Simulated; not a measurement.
# CsAl2: one candidate structure, part 2 of 3

Aim: relax CsAl2 from this start, cubic Laves (C15) type (Fd-3m, No. 227), and see where it ends.

DFT PBE, scalar-relativistic, plane waves, PAW. The steps go on from the part before.

## (4) Full relaxation (candidate A)

The input, input.yaml:

```yaml
crystal:
  lattice:
    - [0.0, 4.4388478939, 4.4388478939]
    - [4.4388478939, 0.0, 4.4388478939]
    - [4.4388478939, 4.4388478939, 0.0]
  atoms:
    - { symbol: Cs, position: [0.5, 0.5, 0.5] }
    - { symbol: Cs, position: [0.75, 0.75, 0.75] }
    - { symbol: Al, position: [0.125, 0.125, 0.125] }
    - { symbol: Al, position: [0.625, 0.125, 0.125] }
    - { symbol: Al, position: [0.125, 0.125, 0.625] }
    - { symbol: Al, position: [0.125, 0.625, 0.125] }
basis:
  ecutwfc: 420
kpoints:
  mp_grid: { grid: [8, 8, 8] }
hamiltonian:
  xc: pbe
scf:
  occupations: { method: gaussian, width: 0.1 }
output:
  forces: true
  stress: true
  eigenvalues: true
relax:
  adjacent_minimum: "off"
  f_tol: 0.01
  max_steps: 80
  cell: { stress_tol: 0.05 }
```

On the command line:

```sh
$ dft run input.yaml --threads 1 --pin off --max-ram 2560MiB --backend cpu --events-out ev --progress --plain --runs-dir out
```

Standard output:

```text
Warning: RAYON_NUM_THREADS=1 ignored (pool sized by the plan → 1); use --threads N
Engine: dft, aarch64-unknown-linux-gnu
Pseudopotentials: kind: paw
Pseudopotential: Cs, paw, valence charge 9, recommended cutoff 420 eV (normal), Cs.paw
Pseudopotential: Al, paw, valence charge 3, recommended cutoff 420 eV (normal), Al.paw
Functional definition: PBE
  parameter kappa = 0.804
  parameter beta = 0.06672455060314922
  exchange = pbe_x(kappa = kappa, mu = beta*pi^2/3)
  correlation = pbe_c(beta = beta)
Crystal: 6 atoms, lattice volume = 174.921 Å³
Basis set: ecut = 420 eV, 3479 PW (Γ), exchange–correlation on 90×90×90 points (8 copies of the dense FFT grid, shifted against one another)
Bands: 21, of which v1, the nominal top of the filled ones, is band 15 counted from 1 (14 counted from 0)
Symmetry: 48 space group operations
Space group: Fd-3m (ITA 227), of the structure as read, at distance tolerance 5.6e-5 Å
k-points: 29 of 512
Non-local potential: Cs, projectors of the file, l = 0: 3, l = 1: 2, l = 2: 2, l = 3: 2
Non-local potential: Al, projectors of the file, l = 0: 2, l = 1: 2, l = 2: 1
PAW form: soft (Blöchl's): semilocal exchange-correlation on the pseudo side does not see the compensation charge
PAW one-centre angular grid: Cs, 194 points (default); XC on 64 Gauss nodes
PAW one-centre angular grid: Al, 110 points (default); XC on 64 Gauss nodes
Initial density: superposition of atomic densities (neutral atoms: chi_scale 0, normalization atom), corrected by the library's trained network
Initial wavefunctions: pseudopotential atomic-orbital guess
Functional: x = pbe(κ = 0.804, μ = 0.2195149727645171), c = pbe(β = 0.06672455060314922)
SCF iter   1: F=—  HF=-13489.182072 eV  |F-HF|=—  |Δ(HF+E_count)|=         —  Δρ=1.16e-3  dr2=5.65e-3  ethr=1.77e-3  ⟨swp⟩=9.9  Hψ=4044  notcnv=0
preconditioner: auto → Kerker (q_TF=auto, 2.034 Å⁻¹)  [metal: Δε(μ)=0.026 eV  Ē_g=7.537 eV  σ=0.100 eV  W_gap=0.14  n_scr=26 (ndim 8)  ℏωp=14.3 eV  f_vac=0.000  D(μ)=5.56/eV (n_scr^D=50)]
SCF iter   2: F=—  HF=-13489.181594 eV  |F-HF|=—  |Δ(HF+E_count)|=   4.79e-4  Δρ=7.85e-4  dr2=3.26e-3  ethr=1.88e-5  ⟨swp⟩=1.9  Hψ=1084  notcnv=0
SCF iter   3: F=—  HF=-13489.180610 eV  |F-HF|=—  |Δ(HF+E_count)|=   9.84e-4  Δρ=1.71e-4  dr2=1.06e-4  ethr=1.09e-5  ⟨swp⟩=2.1  Hψ=823  notcnv=0
SCF iter   4: F=—  HF=-13489.180589 eV  |F-HF|=—  |Δ(HF+E_count)|=   2.13e-5  Δρ=7.49e-5  dr2=8.95e-6  ethr=3.53e-7  ⟨swp⟩=2.3  Hψ=986  notcnv=0
SCF iter   5: F=—  HF=-13489.180620 eV  |F-HF|=—  |Δ(HF+E_count)|=   3.13e-5  Δρ=1.37e-5  dr2=4.46e-7  ethr=2.98e-8  ⟨swp⟩=2.8  Hψ=1069  notcnv=0
SCF iter   6: F=-13489.180620 eV  HF=-13489.180620 eV  |F-HF|=9.27e-9  |Δ(HF+E_count)|=   1.73e-7  Δρ=2.59e-6  dr2=2.38e-8  ethr=3.33e-10  ⟨swp⟩=8.6  Hψ=2985  notcnv=0
SCF 1 converged in 6 iterations: F = -13489.180620 eV  dr2 = 2.38e-8
relax step   1: F+E_penalty+E_count = -13489.18062035 eV  Δ(F+E_penalty+E_count) = +0.000e0 eV  max|allowed force component| = 1.156e-18 eV/Å  Δτ_max = 0.0000 Å  P = +0.193 GPa  Ω = 174.921 Å³  (6 SCF iters, dr2 threshold 1.00e-7 eV, accepted)
Crystal: 6 atoms, lattice volume = 175.786 Å³
Initial density: handed on by an earlier stage of this run
Initial wavefunctions: those handed on with the density
iter 1 solved again at ethr=2.73e-8 eV; its pass at ethr=3.10e-3 eV (dr2=8.18e-6 eV) is discarded
SCF iter   1: F=—  HF=-13489.181233 eV  |F-HF|=—  |Δ(HF+E_count)|=         —  Δρ=7.90e-5  dr2=1.76e-5  ethr=2.73e-8  ⟨swp⟩=3.1  Hψ=4233  notcnv=0
eigensolver tolerance schedule calibrated: the retry pair's looser diagonalisation under-reported the residual by θ = 0.54 (0.11/decade); ethr = c·dr2/N_el runs at the constant in force after the calibration composes with the one it found (an armed cap, an earlier calibration), c = 8.9e-2
preconditioner: auto → Kerker (q_TF=auto, 2.032 Å⁻¹)  [metal: Δε(μ)=0.023 eV  Ē_g=7.508 eV  σ=0.100 eV  W_gap=0.13  n_scr=26 (ndim 8)  ℏωp=14.3 eV  f_vac=0.000  D(μ)=5.63/eV (n_scr^D=50)]
SCF iter   2: F=—  HF=-13489.181226 eV  |F-HF|=—  |Δ(HF+E_count)|=   6.15e-6  Δρ=4.86e-5  dr2=7.03e-6  ethr=2.73e-8  ⟨swp⟩=2.0  Hψ=1004  notcnv=0
SCF iter   3: F=—  HF=-13489.181223 eV  |F-HF|=—  |Δ(HF+E_count)|=   2.98e-6  Δρ=7.95e-6  dr2=1.42e-7  ethr=2.09e-8  ⟨swp⟩=2.2  Hψ=1037  notcnv=0
SCF iter   4: F=-13489.181223 eV  HF=-13489.181223 eV  |F-HF|=8.00e-11  |Δ(HF+E_count)|=   2.56e-8  Δρ=1.30e-6  dr2=4.08e-9  ethr=2.75e-10  ⟨swp⟩=5.5  Hψ=2728  notcnv=0
SCF 2 converged in 4 iterations: F = -13489.181223 eV  dr2 = 4.08e-9
relax step   2: F+E_penalty+E_count = -13489.18122340 eV  Δ(F+E_penalty+E_count) = -6.030e-4 eV  max|allowed force component| = 8.384e-18 eV/Å  Δτ_max = 0.0000 Å  P = +0.064 GPa  Ω = 175.786 Å³  energy of the carried Pulay correction = -8.894e-5 eV  (4 SCF iters, dr2 threshold 9.28e-8 eV, accepted)
Crystal: 6 atoms, lattice volume = 176.221 Å³
iter 1 solved again at ethr=7.07e-9 eV; its pass at ethr=3.10e-3 eV (dr2=2.12e-6 eV) is discarded
SCF iter   1: F=—  HF=-13489.181270 eV  |F-HF|=—  |Δ(HF+E_count)|=         —  Δρ=3.88e-5  dr2=4.40e-6  ethr=7.07e-9  ⟨swp⟩=3.1  Hψ=4238  notcnv=0
preconditioner: auto → Kerker (q_TF=auto, 2.031 Å⁻¹)  [metal: Δε(μ)=0.022 eV  Ē_g=7.503 eV  σ=0.100 eV  W_gap=0.12  n_scr=26 (ndim 8)  ℏωp=14.3 eV  f_vac=0.000  D(μ)=5.64/eV (n_scr^D=50)]
SCF iter   2: F=—  HF=-13489.181268 eV  |F-HF|=—  |Δ(HF+E_count)|=   2.73e-6  Δρ=2.38e-5  dr2=1.76e-6  ethr=7.07e-9  ⟨swp⟩=2.0  Hψ=1001  notcnv=0
SCF iter   3: F=—  HF=-13489.181267 eV  |F-HF|=—  |Δ(HF+E_count)|=   7.40e-7  Δρ=4.03e-6  dr2=3.87e-8  ethr=5.88e-9  ⟨swp⟩=2.2  Hψ=1030  notcnv=0
SCF iter   4: F=-13489.181267 eV  HF=-13489.181267 eV  |F-HF|=3.64e-11  |Δ(HF+E_count)|=   7.06e-9  Δρ=6.82e-7  dr2=1.15e-9  ethr=3.43e-11  ⟨swp⟩=4.5  Hψ=2288  notcnv=0
SCF 3 converged in 4 iterations: F = -13489.181267 eV  dr2 = 1.15e-9
relax step   3: F+E_penalty+E_count = -13489.18126688 eV  Δ(F+E_penalty+E_count) = -4.349e-5 eV  max|allowed force component| = 4.819e-18 eV/Å  Δτ_max = 0.0000 Å  P = +0.001 GPa  Ω = 176.221 Å³  energy of the carried Pulay correction = -1.336e-4 eV  (4 SCF iters, dr2 threshold 1.03e-8 eV, accepted)
Initial wavefunctions: pseudopotential atomic-orbital guess (no wavefunctions were taken with the density)
iter 1 solved again at ethr=6.81e-7 eV; its pass at ethr=3.10e-3 eV (dr2=2.04e-4 eV) is discarded
SCF iter   1: F=—  HF=-13489.181375 eV  |F-HF|=—  |Δ(HF+E_count)|=         —  Δρ=3.09e-6  dr2=2.21e-9  ethr=6.81e-7  ⟨swp⟩=3.1  Hψ=5517  notcnv=0
eigensolver tolerance schedule: the retry pair's looser diagonalisation over-reported the residual by 92292.22 of it (diagonalisation noise at an unbounded share of the residual, at the tolerance the schedule requests for it); recorded, not acted on — ethr = c·dr2/N_el stays at c = 1.0e-1
SCF iter   2: F=—  HF=-13489.181401 eV  |F-HF|=—  |Δ(HF+E_count)|=   2.60e-5  Δρ=1.62e-6  dr2=7.90e-10  ethr=7.38e-12  ⟨swp⟩=3.6  Hψ=1539  notcnv=0
SCF iter   3: F=—  HF=-13489.181401 eV  |F-HF|=—  |Δ(HF+E_count)|=   1.97e-8  Δρ=2.62e-7  dr2=1.04e-10  ethr=2.63e-12  ⟨swp⟩=2.0  Hψ=1001  notcnv=0
SCF iter   4: F=-13489.181401 eV  HF=-13489.181401 eV  |F-HF|=2.18e-11  |Δ(HF+E_count)|=  1.98e-10  Δρ=8.67e-8  dr2=1.46e-11  ethr=1.00e-12  ⟨swp⟩=6.4  Hψ=2739  notcnv=0
SCF 4 converged in 4 iterations: F = -13489.181401 eV  dr2 = 1.46e-11
relax step   4: F+E_penalty+E_count = -13489.18140120 eV  Δ(F+E_penalty+E_count) = -1.343e-4 eV  max|allowed force component| = 5.108e-18 eV/Å  Δτ_max = 0.0000 Å  P = +0.002 GPa  Ω = 176.221 Å³  stress off target by 1.98e-3 GPa  SCF on the basis re-selected at this cell (its energy is not comparable with the rows above)  (4 SCF iters)
basis re-selected at this cell: Δ(F+E_penalty+E_count) = -1.343e-4 eV, ΔP = +0.001 GPa vs the last step (what re-selecting the basis moved, of the pressure what is left beyond the Pulay correction that the steps carried, after the strain that the cell walked since its last selection, with what the two solves' SCF thresholds leave and, on support functions, any second-order correction that the steps lacked; it is no measure of the basis error at this ecutwfc). This SCF's stress stands 1.98e-3 GPa from its target on what of the cell is left free (relax.cell.stress_tol is 5.00e-2 GPa) and its largest allowed force component is 5.11e-18 eV/Å (relax.f_tol is 1.00e-2 eV/Å): within both
SCF converged after 4 iterations
Free energy (F): -13489.181401 eV
Harris-Foulkes:  -13489.181401 eV  (|F-HF|=2.18e-11)
Internal energy: -13489.153195 eV  (E = F + TS)
E sigma→0 (E₀):  -13489.167298 eV
Entropy (-TS):   -0.028207 eV (-4.701 meV/atom)
Fermi energy:    6.048133 eV
--- Per-component energies (eV) ---
  E_band       = -49.568128
  E_kinetic    = 366.446623
  E_local      = -443.828143  (includes V_loc(G=0)·N_el)
  E_nonlocal   = 103.641136
  E_hartree    = 170.847440
  E_xc         = -502.319506
  E_vxc        = -362.009582  (∫ρ·V_xc dr)
  E_paw        = -12002.102519  (= ΣΔE_a)
  E_vpaw       = -55.512983  (= ΣTr[D̂ρ^β])
  E_aug_tail   = -0.000010  (compensation charges beyond the density's cutoff)
  E_ewald      = -1181.838216
  E_smearing   = -0.028207  (= −TS)
  E_closure    = 0.000000  (closes the sum)
  Σ components = -13489.181401   (vs F -13489.181401, Δ=0.00e0)
--- Forces (eV/Å), atoms counted from 1 ---
  atom   1  Cs     0.00000000    -0.00000000     0.00000000
  atom   2  Cs    -0.00000000     0.00000000    -0.00000000
  atom   3  Al    -0.00000000    -0.00000000    -0.00000000
  atom   4  Al     0.00000000     0.00000000    -0.00000000
  atom   5  Al    -0.00000000     0.00000000     0.00000000
  atom   6  Al     0.00000000    -0.00000000     0.00000000
  max |Σ_I F_I| component: 2.31e-18 eV/Å
--- Stress (GPa, compression-positive) ---
        0.001985      -0.000000      -0.000000
       -0.000000       0.001985      -0.000000
       -0.000000       0.000000       0.001985
  P = ⅓ Tr σ = 0.0020 GPa (0.020 kbar)
--- Band table (eV; the first three rows and the last of 29) ---
  k-point 0: bands = ["-15.9201", "-15.6196", "-3.1369", "-3.1369", "-3.1369", "-2.5657", "-2.5657", "-2.5657", "-0.9588", "3.4897", "3.5398", "3.5398", "3.5398", "5.3649", "5.3649", "5.4391", "5.4391", "5.4391", "9.1140", "11.2845", "11.2845"]
  k-point 1: bands = ["-15.9117", "-15.6282", "-3.1812", "-3.1626", "-3.1626", "-2.5945", "-2.5383", "-2.5383", "-0.7809", "2.7241", "3.4330", "3.4330", "4.2881", "5.4177", "5.4704", "5.4704", "5.6441", "5.6441", "9.4331", "10.7045", "10.7045"]
  k-point 2: bands = ["-15.8889", "-15.6516", "-3.3190", "-3.2160", "-3.2160", "-2.5735", "-2.4811", "-2.4811", "-0.3808", "2.0167", "3.2480", "3.2480", "4.4771", "5.5783", "5.5783", "6.0712", "6.2907", "6.2907", "9.6697", "9.6697", "9.7749"]
  k-point 28: bands = ["-15.7709", "-15.7709", "-3.5204", "-3.5204", "-2.9059", "-2.9059", "-2.2786", "-2.2786", "0.6932", "0.6932", "3.0676", "3.0676", "5.8194", "5.8194", "6.0146", "6.0146", "7.6748", "7.6748", "8.6184", "8.6184", "9.5911"]
--- Relaxed structure (3 steps of the walk, 3 accepted, 1 SCFs on fresh bases) ---
  F+E_penalty+E_count = -13489.18140120 eV   max|allowed force component| = 5.108e-18 eV/Å   (the final SCF, on the basis selected at the relaxed cell)
  cell:  # Å, volume = 176.2215 Å³
    - [-1.8152262867190532e-34, 4.449825189255173, 4.449825189255173]
    - [4.449825189255173, 7.388289447698604e-34, 4.449825189255173]
    - [4.449825189255173, 4.449825189255173, -1.815226286719054e-34]
  atoms:
    - { symbol: Cs, position: [0.5, 0.5, 0.5] }
    - { symbol: Cs, position: [0.7499999999999999, 0.7499999999999999, 0.7499999999999999] }
    - { symbol: Al, position: [0.125, 0.125, 0.125] }
    - { symbol: Al, position: [0.6249999999999999, 0.125, 0.125] }
    - { symbol: Al, position: [0.125, 0.125, 0.6249999999999999] }
    - { symbol: Al, position: [0.125, 0.6249999999999999, 0.125] }
```

It took 35 s on 1 thread of Arm Neoverse V1, shared host; peak memory 0.45 GiB.

Relaxation path:

```
step  energy from step 1 (eV/cell)  largest force component (eV/Å)  pressure (GPa)  volume (Å³)
   1                        0.0000                          0.0000            0.19       174.92
   2                       -0.0006                          0.0000            0.06       175.79
   3                       -0.0006                          0.0000            0.00       176.22
   4                       -0.0008                          0.0000            0.00       176.22
```

Step 1 is the start. Step 4 repeats the geometry before it on a plane-wave basis chosen anew for that cell, so its energy need not be comparable with the rows above.

Lengths and angles in the start's conventional setting:

|  | before | after | change |
| --- | --- | --- | --- |
| a (Å) | 8.878 | 8.900 | +0.2 % |
| b (Å) | 8.878 | 8.900 | +0.2 % |
| c (Å) | 8.878 | 8.900 | +0.2 % |
| volume (Å³/atom) | 29.15 | 29.37 | +0.7 % |
| shortest distance (Å) | 3.139 | 3.147 | +0.2 % |
| space group (0.01 Å) | Fd-3m | Fd-3m | same |

Forces and stress were held to the start's 48 operations: a distortion of lower symmetry was not tested.

## (5) Variant: chi_scale 0.1, dr2_threshold 1.0e-06

input.yaml, as its differences from that of step 4:

```diff
@@ -20,6 +20,8 @@
   occupations: { method: gaussian, width: 0.1 }
+  initial_density: { chi_scale: 0.1 }
+  convergence: { dr2_threshold: 1.0e-06 }
 output:
   forces: true
+  eigenvalues: true
   stress: true
-  eigenvalues: true
 relax:
```

On the command line:

```sh
$ dft run input.yaml --threads 1 --pin off --max-ram 2560MiB --backend cpu --events-out ev --progress --plain --runs-dir out
```

Standard output, cut to the lines that bear on the results:

```text
Warning: scf.convergence.dr2_threshold = 1e-6 eV is looser than this run's default, which is 1e-7 eV or tighter. The error in the forces grows as the threshold's square root, so leave the key out unless less accurate forces are enough
Warning: relax.cell: scf.convergence.dr2_threshold = 1e-6 eV is looser than the 6e-10 eV advised for a relaxation that steers and ends on the stress (1e-10 eV for each atom of the cell: 6). What an SCF threshold leaves in a stress goes as its square root, and in the free energy as the [...]
Warning: RAYON_NUM_THREADS=1 ignored (pool sized by the plan → 1); use --threads N
[...]
[... 1 set-up line as earlier in the session ...]
[...]
--- Relaxed structure (3 steps of the walk, 3 accepted, 1 SCFs on fresh bases) ---
  F+E_penalty+E_count = -13489.18140113 eV   max|allowed force component| = 9.541e-18 eV/Å   (the final SCF, on the basis selected at the relaxed cell)
  cell:  # Å, volume = 176.2222 Å³
    - [-8.630286380716906e-34, 4.449831207700014, 4.449831207700014]
    - [4.449831207700014, -6.815060093997852e-34, 4.449831207700014]
    - [4.449831207700014, 4.449831207700014, -4.235528002344459e-34]
  atoms:
    - { symbol: Cs, position: [0.5, 0.5, 0.5] }
    - { symbol: Cs, position: [0.7499999999999999, 0.7499999999999999, 0.7499999999999999] }
    - { symbol: Al, position: [0.125, 0.125, 0.125] }
    - { symbol: Al, position: [0.6249999999999999, 0.125, 0.125] }
    - { symbol: Al, position: [0.125, 0.125, 0.6249999999999999] }
    - { symbol: Al, position: [0.125, 0.6249999999999999, 0.125] }
```

It took 31 s on 1 thread of Arm Neoverse V1, shared host; peak memory 0.43 GiB.

```tsv
run	ending	energy change	pressure (GPa)	gap (eV)	force (eV/Å)	cycles	time
step 4	converged	0	0.0	0.00	0.00	-	35 s
variant	converged	0.0 meV/atom	0.0	0.00	0.00	-	31 s
```

Same state: the changed start and convergence setting leaves the energy within 0.5 meV/atom.

## (6) Stability test: the unmoved cell on a coarse mesh (candidate A)

input.yaml, as its differences from that of step 4:

```diff
@@ -2,5 +2,5 @@
   lattice:
-    - [0.0, 4.4388478939, 4.4388478939]
-    - [4.4388478939, 0.0, 4.4388478939]
-    - [4.4388478939, 4.4388478939, 0.0]
+    - [0.0, 4.4498251893, 4.4498251893]
+    - [4.4498251893, 0.0, 4.4498251893]
+    - [4.4498251893, 4.4498251893, 0.0]
   atoms:
@@ -15,3 +15,3 @@
 kpoints:
-  mp_grid: { grid: [8, 8, 8] }
+  mp_grid: { grid: [6, 6, 6] }
 hamiltonian:
@@ -24,6 +24 @@
   eigenvalues: true
-relax:
-  adjacent_minimum: "off"
-  f_tol: 0.01
-  max_steps: 80
-  cell: { stress_tol: 0.05 }
```

On the command line:

```sh
$ dft run input.yaml --threads 1 --pin off --max-ram 2560MiB --backend cpu --events-out ev --progress --plain --runs-dir out
```

Standard output, cut to the lines that bear on the results:

```text
Warning: RAYON_NUM_THREADS=1 ignored (pool sized by the plan → 1); use --threads N
[...]
[... 4 set-up lines as earlier in the session ...]
[...]
Crystal: 6 atoms, lattice volume = 176.221 Å³
[...]
--- Stress (GPa, compression-positive) ---
       -0.079245       0.000000       0.000000
       -0.000000      -0.079245       0.000000
        0.000000       0.000000      -0.079245
  P = ⅓ Tr σ = -0.0792 GPa (-0.792 kbar)
--- Band table (eV; the first three rows and the last of 16) ---
  k-point 0: bands = ["-15.9113", "-15.6107", "-3.1285", "-3.1285", "-3.1285", "-2.5577", "-2.5577", "-2.5577", "-0.9665", "3.4761", "3.5340", "3.5340", "3.5340", "5.3645", "5.3645", "5.4361", "5.4361", "5.4361", "9.1103", "11.2902", "11.2902"]
[...]
```

Run time: 4.1 s. Hardware: 1 thread of Arm Neoverse V1, shared host; peak memory 0.4 GiB.

[end of part 2 of 3]
